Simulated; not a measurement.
# Cd5Pt3: what a guessed cell relaxes into, part 2 of 4

Where does this trial cell of Cd5Pt3 go when cell and atoms are let free?

DFT PBE, scalar-relativistic, plane waves, PAW. Earlier steps stand in the parts before.

## Step 3: Rough relaxation on the coarse mesh

Contents of input.yaml:

```yaml
crystal:
  lattice:
    - [0.0, 4.35394921, 4.35394921]
    - [4.35394921, 0.0, 4.35394921]
    - [4.35394921, 4.35394921, 0.0]
  atoms:
    - { symbol: Cd, position: [0.75, 0.75, 0.75] }
    - { symbol: Cd, position: [0.3751918, 0.3751918, 0.3751918] }
    - { symbol: Cd, position: [0.3751918, 0.3751918, 0.8744246] }
    - { symbol: Cd, position: [0.3751918, 0.8744246, 0.3751918] }
    - { symbol: Cd, position: [0.8744246, 0.3751918, 0.3751918] }
    - { symbol: Pt, position: [0.0, 0.0, 0.0] }
    - { symbol: Pt, position: [0.5, 0.5, 0.5] }
    - { symbol: Pt, position: [0.25, 0.25, 0.25] }
basis:
  ecutwfc: 420
kpoints:
  mp_grid: { grid: [4, 4, 4] }
hamiltonian:
  xc: pbe
scf:
  occupations: { method: gaussian, width: 0.1 }
  lower_state_search: "off"
output:
  forces: true
  stress: true
  eigenvalues: true
relax:
  adjacent_minimum: "off"
  f_tol: 0.04
  max_steps: 70
  cell: { stress_tol: 0.4 }
```

On the command line:

```
dft run input.yaml --threads 1 --pin off --max-ram 2560MiB --backend cpu --events-out ev --progress --plain --runs-dir out
```

The log of the run:

```text
Warning: RAYON_NUM_THREADS=1 ignored (pool sized by the plan → 1); use --threads N
Engine: dft, x86_64-unknown-linux-gnu
Pseudopotentials: kind: paw
Pseudopotential: Cd, paw, valence charge 20, recommended cutoff 420 eV (normal), Cd.paw
Pseudopotential: Pt, paw, valence charge 18, recommended cutoff 420 eV (normal), Pt.paw
Functional definition: PBE
  parameter kappa = 0.804
  parameter beta = 0.06672455060314922
  exchange = pbe_x(kappa = kappa, mu = beta*pi^2/3)
  correlation = pbe_c(beta = beta)
Crystal: 8 atoms, lattice volume = 165.075 Å³
Basis set: ecut = 420 eV, 3215 PW (Γ), exchange–correlation on 90×90×90 points (8 copies of the dense FFT grid, shifted against one another)
Bands: 93, of which v1, the nominal top of the filled ones, is band 77 counted from 1 (76 counted from 0)
Symmetry: 24 space group operations
Space group: F-43m (ITA 216), of the structure as read, at distance tolerance 5.5e-5 Å
k-points: 8 of 64 (time reversal used)
Non-local potential: Cd, projectors of the file, l = 0: 3, l = 1: 2, l = 2: 2, l = 3: 1
Non-local potential: Pt, projectors of the file, l = 0: 3, l = 1: 2, l = 2: 2, l = 3: 1
PAW form: soft (Blöchl's): semilocal exchange-correlation on the pseudo side does not see the compensation charge
PAW one-centre angular grid: Cd, 590 points (default); XC on 64 Gauss nodes
PAW one-centre angular grid: Pt, 590 points (default); XC on 64 Gauss nodes
Initial density: superposition of atomic densities (neutral atoms: chi_scale 0, normalization atom), corrected by the library's trained network
Initial wavefunctions: pseudopotential atomic-orbital guess
Functional: x = pbe(κ = 0.804, μ = 0.2195149727645171), c = pbe(β = 0.06672455060314922)
SCF iter   1: F=—  HF=-78781.400002 eV  |F-HF|=—  |Δ(HF+E_count)|=         —  Δρ=1.78e-2  dr2=1.26e0  ethr=1.77e-3  ⟨swp⟩=5.4  Hψ=2769  notcnv=0  defer=24
preconditioner: auto → Resta (q_TF=auto, 2.697 Å⁻¹)  ε∞=5.7  [insulator: Δε(μ)=0.250 eV  Ē_g=12.656 eV  σ=0.100 eV  W_gap=0.57  n_scr=58 (ndim 8)  ℏωp=27.4 eV  f_vac=0.000  D(μ)=5.48/eV (n_scr^D=50)  ε∞_Penn≈5.7]
SCF iter   2: F=—  HF=-78781.310333 eV  |F-HF|=—  |Δ(HF+E_count)|=   8.97e-2  Δρ=8.87e-3  dr2=3.48e-1  ethr=8.21e-4  ⟨swp⟩=2.0  Hψ=913  notcnv=0  defer=58
SCF iter   3: F=—  HF=-78781.237206 eV  |F-HF|=—  |Δ(HF+E_count)|=   7.31e-2  Δρ=1.74e-3  dr2=8.55e-3  ethr=2.26e-4  ⟨swp⟩=2.0  Hψ=881  notcnv=0  defer=58
SCF iter   4: F=—  HF=-78781.235112 eV  |F-HF|=—  |Δ(HF+E_count)|=   2.09e-3  Δρ=6.70e-4  dr2=7.73e-4  ethr=5.55e-6  ⟨swp⟩=2.0  Hψ=1285  notcnv=0  defer=62
SCF iter   5: F=—  HF=-78781.235002 eV  |F-HF|=—  |Δ(HF+E_count)|=   1.10e-4  Δρ=1.82e-4  dr2=6.27e-5  ethr=5.02e-7  ⟨swp⟩=2.0  Hψ=1262  notcnv=0  defer=62
SCF iter   6: F=—  HF=-78781.235340 eV  |F-HF|=—  |Δ(HF+E_count)|=   3.38e-4  Δρ=4.33e-5  dr2=3.29e-6  ethr=4.07e-8  ⟨swp⟩=2.0  Hψ=838  notcnv=0  defer=62
SCF iter   7: F=—  HF=-78781.235341 eV  |F-HF|=—  |Δ(HF+E_count)|=   1.43e-6  Δρ=1.22e-5  dr2=2.44e-7  ethr=2.14e-9  ⟨swp⟩=2.0  Hψ=935  notcnv=0  defer=62
SCF iter   8: F=-78781.235341 eV  HF=-78781.235341 eV  |F-HF|=0.00e0  |Δ(HF+E_count)|=   1.09e-7  Δρ=2.98e-6  dr2=1.26e-8  ethr=6.49e-11  ⟨swp⟩=10.1  Hψ=3148  notcnv=0
SCF 1 converged in 8 iterations: F = -78781.235341 eV  dr2 = 1.26e-8
relax step   1: F+E_penalty+E_count = -78781.23534125 eV  Δ(F+E_penalty+E_count) = +0.000e0 eV  max|allowed force component| = 5.803e-1 eV/Å  Δτ_max = 0.0000 Å  P = +160.644 GPa  Ω = 165.075 Å³  (8 SCF iters, dr2 threshold 1.00e-7 eV, accepted)
[... from here on, the SCF cycles and remarks between the steps are left out ...]
relax step   2: F+E_penalty+E_count = -78801.03559667 eV  Δ(F+E_penalty+E_count) = -1.980e1 eV  max|allowed force component| = 2.456e-1 eV/Å  Δτ_max = 0.0057 Å  P = +96.254 GPa  Ω = 190.414 Å³  energy of the carried Pulay correction = -2.097e-2 eV  (9 SCF iters, dr2 threshold 8.00e-7 eV, accepted)
relax step   3: F+E_penalty+E_count = -78813.95221983 eV  Δ(F+E_penalty+E_count) = -1.292e1 eV  max|allowed force component| = 5.277e-2 eV/Å  Δτ_max = 0.0025 Å  P = +56.446 GPa  Ω = 218.220 Å³  energy of the carried Pulay correction = -4.083e-2 eV  (8 SCF iters, dr2 threshold 8.00e-7 eV, accepted)
relax step   4: F+E_penalty+E_count = -78821.96376398 eV  Δ(F+E_penalty+E_count) = -8.012e0 eV  max|allowed force component| = 3.711e-3 eV/Å  Δτ_max = 0.0007 Å  P = +30.132 GPa  Ω = 248.611 Å³  energy of the carried Pulay correction = -5.954e-2 eV  (8 SCF iters, dr2 threshold 8.00e-7 eV, accepted)
relax step   5: F+E_penalty+E_count = -78825.97277181 eV  Δ(F+E_penalty+E_count) = -4.009e0 eV  max|allowed force component| = 3.600e-3 eV/Å  Δτ_max = 0.0002 Å  P = +9.586 GPa  Ω = 281.699 Å³  energy of the carried Pulay correction = -7.712e-2 eV  (8 SCF iters, dr2 threshold 8.00e-7 eV, accepted)
relax step   6: F+E_penalty+E_count = -78826.46642879 eV  Δ(F+E_penalty+E_count) = -4.937e-1 eV  max|allowed force component| = 3.396e-3 eV/Å  Δτ_max = 0.0002 Å  P = -0.914 GPa  Ω = 300.316 Å³  energy of the carried Pulay correction = -8.595e-2 eV  (8 SCF iters, dr2 threshold 8.00e-7 eV, accepted)
relax step   7: F+E_penalty+E_count = -78826.47183567 eV  Δ(F+E_penalty+E_count) = -5.407e-3 eV  max|allowed force component| = 1.621e-3 eV/Å  Δτ_max = 0.0000 Å  P = +0.052 GPa  Ω = 298.598 Å³  energy of the carried Pulay correction = -8.517e-2 eV  (5 SCF iters, dr2 threshold 8.00e-7 eV, accepted)
relax step   8: F+E_penalty+E_count = -78829.04725257 eV  Δ(F+E_penalty+E_count) = -2.575e0 eV  max|allowed force component| = 2.068e-4 eV/Å  Δτ_max = 0.0000 Å  P = +13.303 GPa  Ω = 298.598 Å³  stress off target by 1.33e1 GPa  SCF on the basis re-selected at this cell (its energy is not comparable with the rows above)  (9 SCF iters)
relax step   9: F+E_penalty+E_count = -78830.64998745 eV  Δ(F+E_penalty+E_count) = -1.603e0 eV  max|allowed force component| = 8.253e-3 eV/Å  Δτ_max = 0.0000 Å  P = +8.371 GPa  Ω = 322.741 Å³  energy of the carried Pulay correction = -6.205e-3 eV  (7 SCF iters, dr2 threshold 8.00e-7 eV, accepted)
relax step  10: F+E_penalty+E_count = -78832.02269734 eV  Δ(F+E_penalty+E_count) = -1.373e0 eV  max|allowed force component| = 6.358e-3 eV/Å  Δτ_max = 0.0004 Å  P = +3.405 GPa  Ω = 361.979 Å³  energy of the carried Pulay correction = -1.789e-2 eV  (8 SCF iters, dr2 threshold 8.00e-7 eV, accepted)
relax step  11: F+E_penalty+E_count = -78832.42764868 eV  Δ(F+E_penalty+E_count) = -4.050e-1 eV  max|allowed force component| = 2.606e-3 eV/Å  Δτ_max = 0.0005 Å  P = +0.804 GPa  Ω = 394.827 Å³  energy of the carried Pulay correction = -2.904e-2 eV  (8 SCF iters, dr2 threshold 8.00e-7 eV, accepted)
relax step  12: F+E_penalty+E_count = -78832.44496447 eV  Δ(F+E_penalty+E_count) = -1.732e-2 eV  max|allowed force component| = 4.114e-3 eV/Å  Δτ_max = 0.0000 Å  P = -0.364 GPa  Ω = 413.196 Å³  energy of the carried Pulay correction = -3.577e-2 eV  (7 SCF iters, dr2 threshold 8.00e-7 eV, accepted)
relax step  13: F+E_penalty+E_count = -78832.53280207 eV  Δ(F+E_penalty+E_count) = -8.784e-2 eV  max|allowed force component| = 4.206e-3 eV/Å  Δτ_max = 0.0000 Å  P = +0.121 GPa  Ω = 413.196 Å³  stress off target by 1.21e-1 GPa  SCF on the basis re-selected at this cell (its energy is not comparable with the rows above)  (8 SCF iters)
basis re-selected at this cell: Δ(F+E_penalty+E_count) = -8.784e-2 eV, ΔP = +0.484 GPa vs the last step (what re-selecting the basis moved, of the pressure what is left beyond the Pulay correction that the steps carried, after the strain that the cell walked since its last selection, with what the two solves' SCF thresholds leave and, on support functions, any second-order correction that the steps lacked; it is no measure of the basis error at this ecutwfc). The dense FFT grid was sized anew with the basis: this SCF ran on 60×60×60 points, the steps before it on 54×54×54, so part of this shift can come from that change (see relax.cell in the input reference). This SCF's stress stands 1.21e-1 GPa from its target on what of the cell is left free (relax.cell.stress_tol is 4.00e-1 GPa) and its largest allowed force component is 4.21e-3 eV/Å (relax.f_tol is 4.00e-2 eV/Å): within both
SCF converged after 8 iterations
Free energy (F): -78832.532802 eV
Harris-Foulkes:  -78832.532802 eV  (|F-HF|=5.82e-10)
Internal energy: -78832.442722 eV  (E = F + TS)
E sigma→0 (E₀):  -78832.487762 eV
Entropy (-TS):   -0.090080 eV (-11.260 meV/atom)
Fermi energy:    3.063881 eV
--- Per-component energies (eV) ---
  E_band       = -4379.464690
  E_kinetic    = 4443.831478
  E_local      = -35567.228433  (includes V_loc(G=0)·N_el)
  E_nonlocal   = 769.249739
  E_hartree    = 15773.883480
  E_xc         = -1657.733486
  E_vxc        = -1999.707394  (∫ρ·V_xc dr)
  E_paw        = -48781.222070  (= ΣΔE_a)
  E_vpaw       = -3573.379093  (= ΣTr[D̂ρ^β])
  E_aug_tail   = 0.000651  (compensation charges beyond the density's cutoff)
  E_ewald      = -13813.224080
  E_smearing   = -0.090080  (= −TS)
  E_closure    = -0.000000  (closes the sum)
  Σ components = -78832.532802   (vs F -78832.532802, Δ=0.00e0)
--- Forces (eV/Å), atoms counted from 1 ---
  atom   1  Cd     0.00000000    -0.00000000    -0.00000000
  atom   2  Cd    -0.00420587    -0.00420587    -0.00420587
  atom   3  Cd     0.00420587     0.00420587    -0.00420587
  atom   4  Cd     0.00420587    -0.00420587     0.00420587
  atom   5  Cd    -0.00420587     0.00420587     0.00420587
  atom   6  Pt     0.00000000    -0.00000000     0.00000000
  atom   7  Pt     0.00000000     0.00000000     0.00000000
  atom   8  Pt     0.00000000    -0.00000000    -0.00000000
  max |Σ_I F_I| component: 5.72e-17 eV/Å
--- Stress (GPa, compression-positive) ---
        0.120767      -0.000000       0.000000
        0.000000       0.120767      -0.000000
        0.000000      -0.000000       0.120767
  P = ⅓ Tr σ = 0.1208 GPa (1.208 kbar)
--- Band table (eV; the first three rows and the last of 8) ---
  k-point 0: bands = ["-98.8399", "-98.8398", "-98.8398", "-98.8398", "-98.2723", "-94.1257", "-94.0988", "-92.4250", "-59.9034", "-59.9034", "-59.9034", "-59.9034", "-59.9034", "-59.9032", "-59.9032", "-59.9032", "-59.8965", "-59.8965", "-59.8965", "-59.8953", "-59.3322", "-59.3322", "-59.3322", "-48.4043", "-48.4043", "-48.4043", "-48.3804", "-48.3804", "-48.3804", "-46.7348", "-46.7348", "-46.7348", "-5.3437", "-5.1478", "-5.1478", "-5.1478", "-4.9429", "-4.9429", "-4.8303", "-4.8303", "-4.8303", "-4.6885", "-4.6885", "-4.6885", "-4.6883", "-4.6883", "-4.6883", "-4.6655", "-4.6655", "-4.6430", "-4.6430", "-4.6430", "-4.1362", "-4.1362", "-4.1348", "-4.1348", "-4.1348", "-1.3880", "0.3399", "0.3801", "0.3801", "0.3801", "0.7886", "0.7886", "0.7886", "0.8899", "0.8899", "1.5911", "1.5911", "2.0186", "2.8549", "2.8549", "2.8549", "2.9092", "2.9092", "3.1738", "3.1738", "3.1738", "3.1851", "4.3299", "4.3299", "4.3299", "6.5148", "6.5148", "6.5148", "6.7541", "6.7541", "8.2978", "8.2978", "8.2978", "8.9002", "8.9115", "8.9115"]
[... 3 lines left out ...]
--- Relaxed structure (11 steps of the walk, 11 accepted, 2 SCFs on fresh bases) ---
  F+E_penalty+E_count = -78832.53280207 eV   max|allowed force component| = 4.206e-3 eV/Å   (the final SCF, on the basis selected at the relaxed cell)
  cell:  # Å, volume = 413.1965 Å³
    - [3.9533988944877704e-33, 5.9116520281063885, 5.9116520281063885]
    - [5.9116520281063885, -9.187632828217728e-33, 5.9116520281063885]
    - [5.9116520281063885, 5.9116520281063885, 1.7332038391920445e-34]
  atoms:
    - { symbol: Cd, position: [0.75, 0.75, 0.75] }
    - { symbol: Cd, position: [0.37484633333628964, 0.37484633333628964, 0.37484633333628964] }
    - { symbol: Cd, position: [0.37484633333628964, 0.37484633333628964, 0.8754609999911309] }
    - { symbol: Cd, position: [0.37484633333628964, 0.8754609999911309, 0.3748463333362897] }
    - { symbol: Cd, position: [0.8754609999911309, 0.37484633333628964, 0.3748463333362897] }
    - { symbol: Pt, position: [3.2853550206565265e-20, -4.909794068619941e-20, 1.1356482565851924e-20] }
    - { symbol: Pt, position: [0.5, 0.5, 0.5] }
    - { symbol: Pt, position: [0.25, 0.25, 0.25] }
```

Run time: 3.2 min. Hardware: 1 thread of Intel Xeon at 2.70GHz, shared host; peak memory 0.75 GiB.

The steps of the relaxation:

```
step  E - E(step 1) (eV/cell)  largest force component (eV/Å)  pressure (GPa)  volume (Å³)
   1                   0.0000                          0.5803          160.64       165.07
   2                 -19.8003                          0.2456           96.25       190.41
   3                 -32.7169                          0.0528           56.45       218.22
   4                 -40.7284                          0.0037           30.13       248.61
   5                 -44.7374                          0.0036            9.59       281.70
   6                 -45.2311                          0.0034           -0.91       300.32
   7                 -45.2365                          0.0016            0.05       298.60
   8                 -47.8119                          0.0002           13.30       298.60
   9                 -49.4146                          0.0083            8.37       322.74
  10                 -50.7874                          0.0064            3.40       361.98
  11                 -51.1923                          0.0026            0.80       394.83
  12                 -51.2096                          0.0041           -0.36       413.20
  13                 -51.2975                          0.0042            0.12       413.20
```

Step 1 is the start. Steps 8, 13 each repeat the geometry before them on a plane-wave basis chosen anew, so the energy can jump there without any move.

Lengths and angles in the start's conventional setting:

|  | before | after | change |
| --- | --- | --- | --- |
| a (Å) | 8.708 | 11.823 | +35.8 % |
| b (Å) | 8.708 | 11.823 | +35.8 % |
| c (Å) | 8.708 | 11.823 | +35.8 % |
| volume (Å³/atom) | 20.63 | 51.65 | +150.3 % |
| shortest distance (Å) | 1.882 | 2.557 | +35.8 % |
| space group (0.01 Å) | F-43m | F-43m | same |

Forces and stress were held to the start's 24 operations: a distortion of lower symmetry was not tested.

(Continued in part 3 of 4.)
